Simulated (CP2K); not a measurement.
**GaBH3ClO (SMILES O[B](Cl)[GaH2]) at GFN2-xTB**

What is the energy change on altering one bond length of GaBH3ClO at GFN2-xTB? 

The calculation is run with CP2K 2026.2.

2 further runs of the same task are left out: 2 that didn't finish.

## Step 1: The molecule

The species is GaBH3ClO (7 atoms), meant as a singlet with charge 0. As SMILES, `O[B](Cl)[GaH2]`. Geometry: relaxed at PBE0-D4/def2-TZVP. This is one conformer, not always the lowest.

Bond lengths: O1–B2 1.344 Å, B2–Cl3 1.789 Å, B2–Ga4 2.095 Å, O1–H5 0.965 Å, Ga4–H6 1.572 Å, Ga4–H7 1.572 Å. Angles: O1–B2–Cl3 118.4°, O1–B2–Ga4 123.4°, Cl3–B2–Ga4 118.3°, B2–O1–H5 114.1°, B2–Ga4–H6 121.3°, B2–Ga4–H7 121.3°, H6–Ga4–H7 117.4°.

## Step 2: The energy at GFN2-xTB

Input file gas.inp:

```
&GLOBAL
 PROJECT_NAME gas
 RUN_TYPE ENERGY
 PRINT_LEVEL MEDIUM
&END GLOBAL
&FORCE_EVAL
 METHOD Quickstep
 &DFT
  CHARGE 0
  MULTIPLICITY 1
  &QS
   METHOD XTB
   EPS_DEFAULT 1.0E-10
   &XTB
    GFN_TYPE TBLITE
    &TBLITE
     METHOD GFN2
    &END TBLITE
    CHECK_ATOMIC_CHARGES F
   &END XTB
  &END QS
  &POISSON
   PERIODIC NONE
   POISSON_SOLVER ANALYTIC
  &END POISSON
  &SCF
   SCF_GUESS ATOMIC
   EPS_SCF 1.0E-07
   MAX_SCF 150
   ADDED_MOS 8
   &DIAGONALIZATION
    ALGORITHM STANDARD
   &END DIAGONALIZATION
   &MIXING
    METHOD DIRECT_P_MIXING
    ALPHA 0.4
   &END MIXING
   &SMEAR ON
    METHOD FERMI_DIRAC
    ELECTRONIC_TEMPERATURE [K] 300
   &END SMEAR
  &END SCF
  ! extra output
  &PRINT
   &MOMENTS
    PERIODIC F
    REFERENCE COM
    MAX_MOMENT 1
   &END MOMENTS
   &MO ON
    ENERGIES T
    OCCUPATION_NUMBERS T
    NDIGITS 6
    &EACH
     QS_SCF 0
    &END EACH
    ADD_LAST NUMERIC
   &END MO
   &HIRSHFELD OFF
   &END HIRSHFELD
  &END PRINT
 &END DFT
 ! atoms, cell and kinds
 &SUBSYS
  ! vacuum box
  &CELL
   ABC [angstrom] 14.2 16.4 14.1
   PERIODIC NONE
  &END CELL
  &COORD
   O      6.020950     6.951800     8.106600
   B      6.834550     7.516000     7.197400
   Cl     7.765450     6.444700     6.109000
   Ga     7.068850     9.587100     6.988700
   H      6.015550     5.986600     8.085400
   H      6.175150    10.413400     5.993400
   H      8.184450    10.366800     7.776000
  &END COORD
 &END SUBSYS
&END FORCE_EVAL
```

Launch:

```
$ OMP_NUM_THREADS=1 cp2k.psmp -i gas.inp -o gas.out
```

What it wrote:

```text
CP2K| version string:                                       CP2K version 2026.2
[...]
 GLOBAL| Method name                                                        CP2K
[...]
 GLOBAL| Run type                                                         ENERGY
[...]
                             - Atoms:                                          7
[...]
                             - Spherical basis functions:                     29
[...]
 Number of electrons:                                                         22
[...]
  *** SCF run converged in    20 steps ***
[...]
  Fermi energy:                                                -0.28971941363152
[...]
 TB_DIPOLE| Moment [Debye]         -1.06670215      -0.98665162       1.18587613
 TB_DIPOLE| Derivative [a.u.]       0.00000000       0.00000000       0.00000000
[...]
 ENERGY| Total FORCE_EVAL ( QS ) energy [hartree]            -12.596424998752962
[...]
```

Run time: 0.24 s. Hardware: 1 thread of Arm Neoverse V2, shared host.

## Step 3: The distorted shape

Input file calc.inp:

```
&GLOBAL
  PROJECT_NAME calc
  RUN_TYPE ENERGY
  PRINT_LEVEL MEDIUM
&END

&FORCE_EVAL
  METHOD QS
  &DFT
    &QS
      METHOD XTB
      EPS_DEFAULT 1.0E-10
      &XTB
        GFN_TYPE TBLITE
        &TBLITE
          METHOD GFN2
        &END
        CHECK_ATOMIC_CHARGES F
      &END
    &END
    &POISSON
      PERIODIC NONE
      POISSON_SOLVER ANALYTIC
    &END
    &SCF
      SCF_GUESS ATOMIC
      EPS_SCF 1.0E-07
      MAX_SCF 150
      ADDED_MOS 8
      &DIAGONALIZATION
        ALGORITHM STANDARD
      &END
      &MIXING
        METHOD DIRECT_P_MIXING
        ALPHA 0.4
      &END
      &SMEAR ON
        METHOD FERMI_DIRAC
        ELECTRONIC_TEMPERATURE [K] 300
      &END
    &END
    &PRINT
      &MOMENTS
        PERIODIC F
        REFERENCE COM
        MAX_MOMENT 1
      &END
      &MO ON
        ENERGIES T
        OCCUPATION_NUMBERS T
        NDIGITS 6
        &EACH
          QS_SCF 0
        &END
        ADD_LAST NUMERIC
      &END
      &HIRSHFELD OFF
      &END
    &END
  &END
  &SUBSYS
    &CELL
      ABC 14.2 16.4 14.3
      PERIODIC NONE
    &END
    &COORD
      O      6.020950     6.951800     8.312060
      B      6.834550     7.516000     7.402860
      Cl     8.044719     6.123311     5.987941
      Ga     7.068850     9.587100     7.194160
      H      6.015550     5.986600     8.290860
      H      6.175150    10.413400     6.198860
      H      8.184450    10.366800     7.981460
    &END
  &END
&END
```

Launch:

```
$ OMP_NUM_THREADS=1 cp2k.psmp -i calc.inp > calc.out 2>&1
```

What it wrote:

```text
CP2K| version string:                                       CP2K version 2026.2
[...]
 GLOBAL| Method name                                                        CP2K
[...]
 GLOBAL| Run type                                                         ENERGY
[...]
                             - Atoms:                                          7
[...]
                             - Spherical basis functions:                     29
[...]
 Number of electrons:                                                         22
[...]
  *** SCF run converged in    24 steps ***
[...]
  Fermi energy:                                                -0.32063510531785
[...]
 TB_DIPOLE| Moment [Debye]         -2.37513515       0.86649380       2.72532998
 TB_DIPOLE| Derivative [a.u.]       0.00000000       0.00000000       0.00000000
[...]
 ENERGY| Total FORCE_EVAL ( QS ) energy [hartree]            -12.554467448908021
[...]
```

Wall time 0.24 s (1 thread of Arm Neoverse V2, shared host).

## Step 4: Results

At GFN2-xTB:

| quantity | value |
| --- | --- |
| first shape: total energy | -12.59642 Eh |
| first shape: dipole moment (from atomic charges alone) | 1.88 D |
| first shape: HOMO energy | -10.65 eV |
| first shape: LUMO energy | -6.99 eV |
| first shape: HOMO–LUMO gap | 3.66 eV |
| first shape: dispersion energy | -9.83 kJ/mol |
| distorted shape: total energy | -12.55447 Eh |
| distorted shape: dipole moment (from atomic charges alone) | 3.72 D |
| distorted shape: HOMO energy | -10.91 eV |
| distorted shape: LUMO energy | -7.83 eV |
| distorted shape: HOMO–LUMO gap | 3.08 eV |
| distorted shape: dispersion energy | -9.93 kJ/mol |
| energy change with the B2–Cl3 bond stretched from 1.789 to 2.325 Å | 1.142 eV |

What this shows: With the B2–Cl3 bond stretched from 1.789 to 2.325 Å the energy rises by 1.14 eV (110 kJ/mol). The first shape isn't relaxed at this level, so the change isn't measured from a minimum. The dipole (first shape) comes from point charges on the atoms alone, without atomic dipoles, so it is partial. The dipole (distorted shape) comes from point charges on the atoms alone, without atomic dipoles, so it is partial.
